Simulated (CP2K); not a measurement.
**Two attempts at GeH2Cl− (SMILES [Cl][GeH2-])**

Wanted: energy and gradient of GeH2Cl−, GFN2-xTB.

The results are computed with CP2K 2026.2.

4 further runs of the same task are left out: 2 that didn't finish, 2 set aside as unsound or not needed.

## 1. Starting point

The species is GeH2Cl− (4 atoms), meant as a singlet with charge -1. As SMILES, `[Cl][GeH2-]`. Geometry: a GFN2-xTB relaxation, a rough one for these elements and not checked as a minimum.

Bond lengths: Cl1–Ge2 2.321 Å, Ge2–H3 1.756 Å, Ge2–H4 1.757 Å. Angles: Cl1–Ge2–H3 93.9°, Cl1–Ge2–H4 93.5°, H3–Ge2–H4 86.7°.

## 2. Try one

mol.inp

```
&GLOBAL
   PROJECT_NAME mol
   RUN_TYPE ENERGY_FORCE
   PRINT_LEVEL MEDIUM
&END GLOBAL

&FORCE_EVAL
   METHOD Quickstep
   &DFT
      CHARGE 0
      MULTIPLICITY 1
      &QS
         METHOD XTB
         EPS_DEFAULT 1.0E-10
         &XTB
            GFN_TYPE TBLITE
            &TBLITE
               METHOD GFN2
            &END TBLITE
            CHECK_ATOMIC_CHARGES F
         &END XTB
      &END QS
      # cluster boundary conditions
      &POISSON
         PERIODIC NONE
         POISSON_SOLVER ANALYTIC
      &END POISSON
      # SCF settings
      &SCF
         SCF_GUESS ATOMIC
         EPS_SCF 1.0E-07
         MAX_SCF 150
         ADDED_MOS 2
         &DIAGONALIZATION
            ALGORITHM STANDARD
         &END DIAGONALIZATION
         &MIXING
            METHOD DIRECT_P_MIXING
            ALPHA 0.4
         &END MIXING
         &SMEAR ON
            METHOD FERMI_DIRAC
            ELECTRONIC_TEMPERATURE [K] 300
         &END SMEAR
      &END SCF
      # extra output
      &PRINT
         &MOMENTS
            PERIODIC F
            REFERENCE COM
            MAX_MOMENT 1
         &END MOMENTS
         &MO ON
            ENERGIES T
            OCCUPATION_NUMBERS T
            NDIGITS 6
            &EACH
               QS_SCF 0
            &END EACH
            ADD_LAST NUMERIC
         &END MO
         &HIRSHFELD OFF
         &END HIRSHFELD
      &END PRINT
   &END DFT
   &SUBSYS
      # box in angstrom
      &CELL
         ABC [angstrom] 18.9 17.2 18.5
         PERIODIC NONE
      &END CELL
      &COORD
         UNIT bohr
         Cl    -2.9593489     0.7364830     1.9169760
         Ge     0.0685215    -1.5242531    -0.3096127
         H      0.2870116     0.7257682    -2.7380242
         H      2.6038158     0.0620019     1.1306798
      &END COORD
      &TOPOLOGY
         &CENTER_COORDINATES
         &END CENTER_COORDINATES
      &END TOPOLOGY
   &END SUBSYS
   &PRINT
      &FORCES ON
      &END FORCES
   &END PRINT
&END FORCE_EVAL
```

Started as:

```bash
OMP_NUM_THREADS=1 cp2k.psmp -i mol.inp -o mol.out
```

Output:

```text
CP2K| version string:                                       CP2K version 2026.2
[...]
 GLOBAL| Method name                                                        CP2K
[...]
 GLOBAL| Run type                                                   ENERGY_FORCE
[...]
                             - Atoms:                                          4
[...]
                             - Spherical basis functions:                     20
[...]
 Number of electrons:                                                         13
[...]
  *** SCF run converged in    22 steps ***
[...]
  Fermi energy:                                                -0.39509558814441
[...]
 TB_DIPOLE| Moment [Debye]          1.11090033      -1.64724132      -0.96128995
 TB_DIPOLE| Derivative [a.u.]       0.00000000       0.00000000       0.00000000
[...]
 ENERGY| Total FORCE_EVAL ( QS ) energy [hartree]             -7.485426466935850
 FORCES| Atomic forces [hartree/bohr]
 FORCES|   Atom     x               y               z               |f|
 FORCES|      1  1.60319987E-02 -1.64217094E-02 -1.26904058E-02   2.62248722E-02
 FORCES|      2 -4.80677026E-03  4.17508614E-02  1.04324937E-02   4.33021523E-02
 FORCES|      3 -5.30047732E-03 -1.26958560E-02  1.77587004E-03   1.38720414E-02
 FORCES|      4 -5.92475111E-03 -1.26332961E-02  4.82042063E-04   1.39619200E-02
 FORCES| Sum    -7.80625564E-18 -8.67361738E-18 -8.61940727E-18
 FORCES| Total atomic force                                       1.45073584E-17
[...]
```

Run time: 0.48 s. Hardware: 1 thread of Arm Neoverse N1, shared host; peak memory 0.14 GiB.

## 3. Diagnosis

The run finished; that doesn't make the result usable.

Cause: the electron count doesn't fit the spin or reference typed: an even count needs an odd multiplicity, an odd count an even one. To mend it: charge -1 in place of 0. That is the species meant; for the charge typed, the multiplicity would have to change.

## 4. The mended input

molecule.inp

```
&GLOBAL
  PROJECT_NAME molecule
  RUN_TYPE ENERGY_FORCE
  PRINT_LEVEL MEDIUM
&END

&FORCE_EVAL
  METHOD QUICKSTEP
  &DFT
    CHARGE -1
    MULTIPLICITY 1
    ! Quickstep
    &QS
      METHOD XTB
      EPS_DEFAULT 1.0E-10
      &XTB
        GFN_TYPE TBLITE
        &TBLITE
          METHOD GFN2
        &END
        CHECK_ATOMIC_CHARGES F
      &END
    &END
    &POISSON
      PERIODIC NONE
      POISSON_SOLVER ANALYTIC
    &END
    ! SCF settings
    &SCF
      SCF_GUESS ATOMIC
      EPS_SCF 1.0E-07
      MAX_SCF 150
      ADDED_MOS 2
      MAX_DIIS 12
      &DIAGONALIZATION
        ALGORITHM STANDARD
      &END
      &MIXING
        METHOD DIRECT_P_MIXING
        ALPHA 0.4
      &END
      &SMEAR ON
        METHOD FERMI_DIRAC
        ELECTRONIC_TEMPERATURE [K] 300
      &END
    &END
    &PRINT
      &MOMENTS
        PERIODIC F
        REFERENCE COM
        MAX_MOMENT 1
      &END
      &MO ON
        ENERGIES T
        OCCUPATION_NUMBERS T
        NDIGITS 6
        &EACH
          QS_SCF 0
        &END
        ADD_LAST NUMERIC
      &END
      &HIRSHFELD OFF
      &END
    &END
  &END
  ! atoms, cell and kinds
  &SUBSYS
    ! box in angstrom
    &CELL
      ABC [angstrom] 18.9 17.2 18.5
      PERIODIC NONE
    &END
    &COORD
      UNIT bohr
      Cl    -2.9593489     0.7364830     1.9169760
      Ge     0.0685215    -1.5242531    -0.3096127
      H      0.2870116     0.7257682    -2.7380242
      H      2.6038158     0.0620019     1.1306798
    &END
    &TOPOLOGY
      &CENTER_COORDINATES
      &END
    &END
  &END
  &PRINT
    &FORCES ON
    &END
  &END
&END
```

Started as:

```bash
OMP_NUM_THREADS=1 cp2k.psmp molecule.inp > molecule.out
```

Output:

```text
CP2K| version string:                                       CP2K version 2026.2
[...]
 GLOBAL| Method name                                                        CP2K
[...]
 GLOBAL| Run type                                                   ENERGY_FORCE
[...]
                             - Atoms:                                          4
[...]
                             - Spherical basis functions:                     20
[...]
 Number of electrons:                                                         14
[...]
  *** SCF run converged in    14 steps ***
[...]
  Fermi energy:                                                -0.00657437665503
[...]
 TB_DIPOLE| Moment [Debye]         -0.72636132      -4.45310513      -0.34603328
 TB_DIPOLE| Derivative [a.u.]       0.00000000       0.00000000       0.00000000
[...]
 ENERGY| Total FORCE_EVAL ( QS ) energy [hartree]             -7.763613068033105
 FORCES| Atomic forces [hartree/bohr]
 FORCES|   Atom     x               y               z               |f|
 FORCES|      1 -8.70672405E-05  6.31150133E-05 -6.58735048E-05   1.26109190E-04
 FORCES|      2  1.94770848E-04 -7.18894977E-05  1.46752397E-04   2.54244074E-04
 FORCES|      3 -8.59444336E-05  1.10441042E-04  4.70304741E-06   1.40020671E-04
 FORCES|      4 -2.17591738E-05 -1.01666558E-04 -8.55819394E-05   1.34661869E-04
 FORCES| Sum     2.17247010E-17  4.14707331E-18  1.83636743E-17
 FORCES| Total atomic force                                       2.87469196E-17
[...]
```

It took 0.46 s on 1 thread of Arm Neoverse N1, shared host; peak memory 0.14 GiB.

## 5. Outcome

At GFN2-xTB:

| quantity | value |
| --- | --- |
| total energy | -7.76361 Eh |
| HOMO energy | -4.50 eV |
| LUMO energy | 0.74 eV |
| HOMO–LUMO gap | 5.24 eV |
| largest force on an atom | 0.013 eV/Å |
